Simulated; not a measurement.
**Ge: a closer look at a trial structure**

Aim: for this structure of Ge, see whether it has a gap, which orbitals make up the states near it and how charge is shared.

Method: DFT PBE, scalar-relativistic, plane waves, PAW.

1 further run of the same task is left out (it didn't finish).

## 1. The structure to begin with

The structure is hexagonal, space group P6_3/mmc (No. 194). Conventional cell: a = 2.988 Å, b = 2.988 Å, c = 5.004 Å, α = 90.00°, β = 90.00°, γ = 120.00°. Ge (site symmetry -6m2) is surrounded by 12 Ge at 2.99 to 3.04 Å.

As a file:

```
CELL_PARAMETERS angstrom
2.98832 0.00000 0.00000
-1.49416 2.58796 0.00000
0.00000 0.00000 5.00446
ATOMIC_POSITIONS crystal
Ge 0.33333 0.66667 0.75000
Ge 0.66667 0.33333 0.25000
```

It is the end of an earlier relaxation with the same method, from a generated guess; it needn't be the stable form of this composition. At a tolerance of 0.05 Å it has space group P6_3/mmc (No. 194); it has 19.35 Å³/atom, an uncorrected energy of +0.33 eV/atom over the standard state.

## 2. Electronic structure at the relaxed geometry

Contents of input.yaml:

```yaml
crystal:
  lattice:
    - [2.9883216384, 0.0, 0.0]
    - [-1.4941608192, 2.5879624536, 0.0]
    - [0.0, 0.0, 5.0044602717]
  atoms:
    - { symbol: Ge, position: [0.3333333333, 0.6666666667, 0.75] }
    - { symbol: Ge, position: [0.6666666667, 0.3333333333, 0.25] }
basis:
  ecutwfc: 420
kpoints:
  mp_grid: { grid: [24, 24, 12] }
  band_path:
    path:
      - [[0.0, 0.0, 0.0], [0.5, 0.0, 0.0], [0.33333333, 0.33333333, 0.0], [0.0, 0.0, 0.0], [0.0, 0.0, 0.5], [0.5, 0.0, 0.5], [0.33333333, 0.33333333, 0.5], [0.0, 0.0, 0.5]]
      - [[0.5, 0.0, 0.5], [0.5, 0.0, 0.0]]
      - [[0.33333333, 0.33333333, 0.5], [0.33333333, 0.33333333, 0.0]]
    npoints: 14
hamiltonian:
  xc: pbe
scf:
  occupations: { method: gaussian, width: 0.1 }
  n_extra_bands: 6
output:
  forces: true
  stress: true
  eigenvalues: true
  populations: true
  dos: { projected: true, de: 0.02, nscf_kmesh: { grid: [29, 29, 15] } }
  bader: true
  write_density: true
  write_potential: true
  elf: true
  volumetric_format: npy
```

On the command line:

```
dft run input.yaml --threads 1 --pin off --max-ram 2560MiB --backend cpu --events-out ev --progress --plain --runs-dir out
```

Standard output:

```text
Warning: RAYON_NUM_THREADS=1 ignored (pool sized by the plan → 1); use --threads N
scf.n_extra_bands = 6 over 14 filled bands (N_el = 28.0): the run solves 20 bands
Engine: dft, aarch64-unknown-linux-gnu
Pseudopotentials: kind: paw
Pseudopotential: Ge, paw, valence charge 14, recommended cutoff 420 eV (normal), Ge.paw
Functional definition: PBE
  parameter kappa = 0.804
  parameter beta = 0.06672455060314922
  exchange = pbe_x(kappa = kappa, mu = beta*pi^2/3)
  correlation = pbe_c(beta = beta)
Crystal: 2 atoms, lattice volume = 38.703 Å³
Basis set: ecut = 420 eV, 749 PW (Γ), exchange–correlation on 40×40×72 points (8 copies of the dense FFT grid, shifted against one another)
Bands: 20, of which v1, the nominal top of the filled ones, is band 14 counted from 1 (13 counted from 0)
Symmetry: 24 space group operations
Space group: P63/mmc (ITA 194), of the structure as read, at distance tolerance 3.4e-5 Å
k-points: 427 of 6912
Non-local potential: Ge, projectors of the file, l = 0: 2, l = 1: 2, l = 2: 3, l = 3: 1
PAW form: soft (Blöchl's): semilocal exchange-correlation on the pseudo side does not see the compensation charge
PAW one-centre angular grid: Ge, 590 points (default); XC on 64 Gauss nodes
Initial density: superposition of atomic densities (neutral atoms: chi_scale 0, normalization atom), corrected by the library's trained network
Initial wavefunctions: pseudopotential atomic-orbital guess
Functional: x = pbe(κ = 0.804, μ = 0.2195149727645171), c = pbe(β = 0.06672455060314922)
SCF iter   1: F=—  HF=-8589.313439 eV  |F-HF|=—  |Δ(HF+E_count)|=         —  Δρ=1.32e-3  dr2=4.44e-4  ethr=1.77e-3  ⟨swp⟩=5.2  Hψ=36490  notcnv=0  defer=4
preconditioner: auto → Kerker (q_TF=auto, 2.585 Å⁻¹)  [metal: Δε(μ)=0.006 eV  Ē_g=25.018 eV  σ=0.100 eV  W_gap=0.03  n_scr=10 (ndim 8)  ℏωp=31.6 eV  f_vac=0.000  D(μ)=0.79/eV (n_scr^D=2)]
SCF iter   2: F=—  HF=-8589.313092 eV  |F-HF|=—  |Δ(HF+E_count)|=   3.47e-4  Δρ=8.39e-4  dr2=2.12e-4  ethr=1.58e-6  ⟨swp⟩=3.0  Hψ=18350  notcnv=0  defer=18
SCF iter   3: F=—  HF=-8589.313205 eV  |F-HF|=—  |Δ(HF+E_count)|=   1.13e-4  Δρ=3.60e-4  dr2=3.15e-5  ethr=7.58e-7  ⟨swp⟩=2.0  Hψ=13915  notcnv=0  defer=18
SCF iter   4: F=—  HF=-8589.313213 eV  |F-HF|=—  |Δ(HF+E_count)|=   7.31e-6  Δρ=1.24e-4  dr2=3.68e-6  ethr=1.13e-7  ⟨swp⟩=2.0  Hψ=13851  notcnv=0  defer=18
SCF iter   5: F=—  HF=-8589.313213 eV  |F-HF|=—  |Δ(HF+E_count)|=   8.09e-8  Δρ=4.73e-5  dr2=4.28e-7  ethr=1.32e-8  ⟨swp⟩=2.0  Hψ=13923  notcnv=0  defer=18
SCF iter   6: F=—  HF=-8589.313212 eV  |F-HF|=—  |Δ(HF+E_count)|=   5.21e-7  Δρ=1.55e-5  dr2=4.36e-8  ethr=3.57e-10  ⟨swp⟩=9.3  Hψ=56669  notcnv=0
SCF iter   7: F=-8589.313212 eV  HF=-8589.313212 eV  |F-HF|=1.14e-8  |Δ(HF+E_count)|=   4.77e-8  Δρ=4.55e-6  dr2=3.60e-9  ethr=1.56e-10  ⟨swp⟩=6.1  Hψ=40479  notcnv=0
SCF 1 converged in 7 iterations: F = -8589.313212 eV  dr2 = 3.60e-9
NSCF: frozen V_eff on 129 k-points
NSCF: frozen V_eff on 680 k-points
SCF converged after 7 iterations
Free energy (F): -8589.313212 eV
Harris-Foulkes:  -8589.313212 eV  (|F-HF|=1.14e-8)
Internal energy: -8589.309278 eV  (E = F + TS)
E sigma→0 (E₀):  -8589.311245 eV
Entropy (-TS):   -0.003934 eV (-1.967 meV/atom)
Fermi energy:    10.740416 eV
--- Per-component energies (eV) ---
  E_band       = -235.578595
  E_kinetic    = 219.681758
  E_local      = -4294.799766  (includes V_loc(G=0)·N_el)
  E_nonlocal   = 829.545585
  E_hartree    = 1874.919314
  E_xc         = -150.971475
  E_vxc        = -128.697986  (∫ρ·V_xc dr)
  E_paw        = -4031.759145  (= ΣΔE_a)
  E_vpaw       = -611.152071  (= ΣTr[D̂ρ^β])
  E_aug_tail   = 0.000624  (compensation charges beyond the density's cutoff)
  E_ewald      = -3035.926174
  E_smearing   = -0.003934  (= −TS)
  E_closure    = 0.000000  (closes the sum)
  Σ components = -8589.313212   (vs F -8589.313212, Δ=0.00e0)
--- Forces (eV/Å), atoms counted from 1 ---
  atom   1  Ge    -0.00000000    -0.00000000     0.00000000
  atom   2  Ge    -0.00000000     0.00000000     0.00000000
  max |Σ_I F_I| component: 3.70e-17 eV/Å
--- Stress (GPa, compression-positive) ---
       -0.012913       0.000000       0.000000
        0.000000      -0.012913       0.000000
        0.000000       0.000000      -0.000842
  P = ⅓ Tr σ = -0.0089 GPa (-0.089 kbar)
--- Band table (eV; the first three rows and the last of 427) ---
  k-point 0: bands = ["-13.9950", "-13.9926", "-13.9862", "-13.9862", "-13.9802", "-13.9802", "-13.9548", "-13.9548", "-13.9063", "-13.9063", "-2.2282", "2.6060", "5.2865", "17.7011", "17.7011", "19.1163", "19.4513", "19.4513", "22.4683", "23.4125"]
  k-point 1: bands = ["-13.9949", "-13.9926", "-13.9868", "-13.9868", "-13.9806", "-13.9806", "-13.9533", "-13.9533", "-13.9068", "-13.9068", "-2.1873", "2.3094", "5.6642", "17.7312", "17.7312", "18.5948", "19.4309", "19.4309", "22.5008", "23.6323"]
  k-point 2: bands = ["-13.9946", "-13.9925", "-13.9880", "-13.9880", "-13.9818", "-13.9818", "-13.9494", "-13.9494", "-13.9084", "-13.9084", "-2.0646", "1.6873", "6.5288", "17.4004", "17.8204", "17.8204", "19.3665", "19.3665", "22.5983", "23.9923"]
  k-point 426: bands = ["-13.9945", "-13.9945", "-13.9628", "-13.9628", "-13.9443", "-13.9443", "-13.9427", "-13.9427", "-13.9036", "-13.9036", "4.9253", "4.9253", "7.4292", "7.4292", "8.4542", "8.4542", "16.3954", "16.3954", "21.1369", "21.1369"]
--- Löwdin populations: 2 sites ---
  site symbol       q [e]
     0     Ge     13.9658
     1     Ge     13.9658
  spilling = 0.002440 (of n_electrons = 28.000000)
--- Bader charges: 2 sites ---
  site symbol  charge [e]  shift [e]
     0     Ge      0.0000     0.0000
     1     Ge      0.0000     0.0000
  estimated error of the sums over rays = 1.9e-5 e
```

Run time: 43 s. Hardware: 1 thread of Arm Neoverse V2, shared host; peak memory 0.58 GiB.

Site by site:

```csv
atom,Löwdin electrons,Bader charge (e),Bader volume (Å³)
Ge1,13.97,+0.00,19.4
Ge2,13.97,+0.00,19.4
```

bands.tsv at the labelled points (eV, zero at the Fermi level; the bands nearest the Fermi level):

```
point  band 11  band 12  band 13  band 14  band 15  band 16  band 17  band 18
    Γ   -12.97    -8.13    -5.45     6.96     6.96     8.38     8.71     8.71
    M    -8.10    -6.83    -2.84    -1.82    -0.84     1.35     2.85     6.72
    K    -6.42    -6.42    -3.72    -0.54    -0.54     0.45     1.02     1.02
    Γ   -12.97    -8.13    -5.45     6.96     6.96     8.38     8.71     8.71
    A   -11.50   -11.50     0.78     0.78     7.89     7.89     7.89     7.89
    L    -6.90    -6.90    -4.72    -4.72     4.26     4.26     4.28     4.28
    H    -5.82    -5.82    -3.31    -3.31    -2.29    -2.29     5.66     5.66
    A   -11.50   -11.50     0.78     0.78     7.89     7.89     7.89     7.89
    L    -6.90    -6.90    -4.72    -4.72     4.26     4.26     4.28     4.28
    M    -8.10    -6.83    -2.84    -1.82    -0.84     1.35     2.85     6.72
    H    -5.82    -5.82    -3.31    -3.31    -2.29    -2.29     5.66     5.66
    K    -6.42    -6.42    -3.72    -0.54    -0.54     0.45     1.02     1.02
```

Counts of states by energy window (eV from the Fermi level), total and by projection:

```
from  to  total  Ge 4s  Ge 4p
  -8  -7   0.72   0.51   0.20
  -7  -6   0.80   0.61   0.18
  -6  -5   0.38   0.32   0.06
  -5  -4   0.33   0.03   0.30
  -4  -3   0.91   0.13   0.77
  -3  -2   0.84   0.17   0.66
  -2  -1   0.93   0.18   0.73
  -1   0   0.96   0.16   0.78
   0   1   0.95   0.14   0.78
   1   2   0.98   0.12   0.82
   2   3   1.14   0.10   0.98
   3   4   1.22   0.08   1.06
   4   5   1.23   0.05   1.08
   5   6   1.23   0.03   1.09
```

Below -8 eV lie 22 or so more states.

Density in a lattice plane of the grid's cell (edges 2.99 and 5.00 Å, at 0.333 of the third edge), which holds Ge.

Values in e/Å³, 12 rows by 8 columns:
```
 0.19  0.22  0.21  0.18  0.15  0.15  0.14  0.16
 0.30  0.40  0.38  0.26  0.18  0.14  0.15  0.20
 0.38  0.54  0.52  0.30  0.20  0.15  0.16  0.23
 0.30  0.40  0.38  0.26  0.18  0.14  0.15  0.20
 0.19  0.22  0.21  0.18  0.15  0.15  0.14  0.16
 0.15  0.13  0.14  0.15  0.19  0.23  0.22  0.17
 0.19  0.13  0.15  0.23  0.42  0.67  0.60  0.34
 0.31  0.18  0.20  0.42  1.94  8.65  6.23  0.98
 0.39  0.20  0.23  0.58  5.67 39.02 26.31  1.95
 0.31  0.18  0.20  0.42  1.94  8.65  6.23  0.98
 0.19  0.13  0.15  0.23  0.42  0.67  0.60  0.34
 0.15  0.13  0.14  0.15  0.19  0.23  0.22  0.17
```
Columns run along the first of these edges and rows up along the second, over one cell in 8 and 12 even steps from the bottom left corner. Atoms in the plane (fractional): Ge at (0.67, 0.25).

ELF in the same plane.

Values, 12 rows by 8 columns:
```
0.38 0.42 0.41 0.35 0.27 0.24 0.25 0.30
0.42 0.42 0.42 0.42 0.33 0.23 0.25 0.38
0.42 0.42 0.42 0.42 0.36 0.25 0.27 0.40
0.42 0.42 0.42 0.42 0.33 0.23 0.25 0.38
0.38 0.42 0.41 0.35 0.27 0.24 0.25 0.30
0.27 0.25 0.25 0.29 0.37 0.42 0.41 0.35
0.38 0.24 0.28 0.41 0.42 0.41 0.41 0.42
0.42 0.33 0.38 0.42 0.30 0.11 0.15 0.37
0.42 0.37 0.41 0.41 0.16 0.03 0.03 0.27
0.42 0.33 0.38 0.42 0.30 0.11 0.15 0.37
0.38 0.24 0.28 0.41 0.42 0.41 0.41 0.42
0.27 0.25 0.25 0.29 0.37 0.42 0.41 0.35
```
Columns run along the first of these edges and rows up along the second, over one cell in 8 and 12 even steps from the bottom left corner. Atoms in the plane (fractional): Ge at (0.67, 0.25).

Both are smooth fields of the valence electrons: close to the nuclei they are not physical.

## 3. Changed: mp_grid.shift [0.5, 0.5, 0.5], spin_polarized true

Contents of input.yaml:

```yaml
crystal:
  lattice:
    - [2.9883216384, 0.0, 0.0]
    - [-1.4941608192, 2.5879624536, 0.0]
    - [0.0, 0.0, 5.0044602717]
  atoms:
    - { symbol: Ge, position: [0.3333333333, 0.6666666667, 0.75] }
    - { symbol: Ge, position: [0.6666666667, 0.3333333333, 0.25] }
basis:
  ecutwfc: 420
kpoints:
  mp_grid: { grid: [24, 24, 12], shift: [0.5, 0.5, 0.5] }
hamiltonian:
  xc: pbe
scf:
  occupations: { method: gaussian, width: 0.1 }
output:
  forces: true
  eigenvalues: true
  stress: true
magnetization:
  spin_polarized: true
```

On the command line:

```
dft run input.yaml --threads 1 --pin off --max-ram 2560MiB --backend cpu --events-out ev --progress --plain --runs-dir out
```

Standard output, shortened:

```text
Warning: crystal.symmetry: narrowed to the stabiliser of the k-point mesh — unitary ops 24 → 8; excluded 16 operations that carry a point of the 24×24×12 mesh (shift [0.5, 0.5, 0.5]) off the mesh (the run samples exactly the mesh kpoints.mp_grid names, as under crystal.symmetry.detect: [...]
Warning: RAYON_NUM_THREADS=1 ignored (pool sized by the plan → 1); use --threads N
[...]
[... 3 set-up lines as earlier in the session ...]
[...]
Crystal: 2 atoms, lattice volume = 38.703 Å³
Basis set: ecut = 420 eV, 749 PW (Γ), exchange–correlation on 40×40×72 points (8 copies of the dense FFT grid, shifted against one another)
Bands: 18, of which v1, the nominal top of the filled ones, is band 14 counted from 1 (13 counted from 0)
Symmetry: 8 space group operations
k-points: 936 of 6912
[...]
SCF converged after 9 iterations
Magnetization: 0.0000 μB (14.0000 up, 14.0000 down)
Absolute magnetization: 0.0000 μB (∫|ρ↑−ρ↓|)
Spin contamination: 0.0000 ħ² per cell (⟨S²⟩ above its minimum at these occupations)
Per-site moments (μB) at R_I (Å): [(0.0, 1.2326826758559244), (0.0, 1.2326826758559244)]
Free energy (F): -8589.313730 eV
[...]
E sigma→0 (E₀):  -8589.311385 eV
Entropy (-TS):   -0.004692 eV (-2.346 meV/atom)
Fermi energy:    10.734999 eV
[...]
--- Forces (eV/Å), atoms counted from 1 ---
  atom   1  Ge    -0.00156710     0.00090476     0.00000000
  atom   2  Ge     0.00156710    -0.00090476     0.00000000
[...]
--- Stress (GPa, compression-positive) ---
        0.012537       0.114647       0.000000
        0.114647       0.144920       0.000000
        0.000000       0.000000      -0.158766
  P = ⅓ Tr σ = -0.0004 GPa (-0.004 kbar)
--- Band table (eV; the first three rows and the last of 1872) ---
  k-point 0 ↑: bands = ["-13.9945", "-13.9920", "-13.9863", "-13.9855", "-13.9804", "-13.9797", "-13.9547", "-13.9543", "-13.9064", "-13.9062", "-2.1890", "2.5509", "5.4192", "17.3405", "17.5443", "18.9662", "19.3165", "19.4901"]
[...]
```

Run time: 49 s. Hardware: 1 thread of Arm Neoverse V2, shared host; peak memory 1 GiB.

```csv
run,ending,energy change,pressure (GPa),gap (eV),force (eV/Å),cycles,time
step 2,converged,0,0.0,0.00,0.00,7,43 s
variant,converged,-0.3 meV/atom,0.0,0.00,0.00,9,49 s
```


## 4. Results

```
                 quantity                 value
                      gap          none (metal)
states at the Fermi level  0.86 per eV per cell
            Bader charges            Ge +0.00 e
```

**Reading.** Bands cross the Fermi level: a metal at this level of theory. Of the projected weight within 0.25 eV of the Fermi level, the largest part is Ge 4p (83 %).

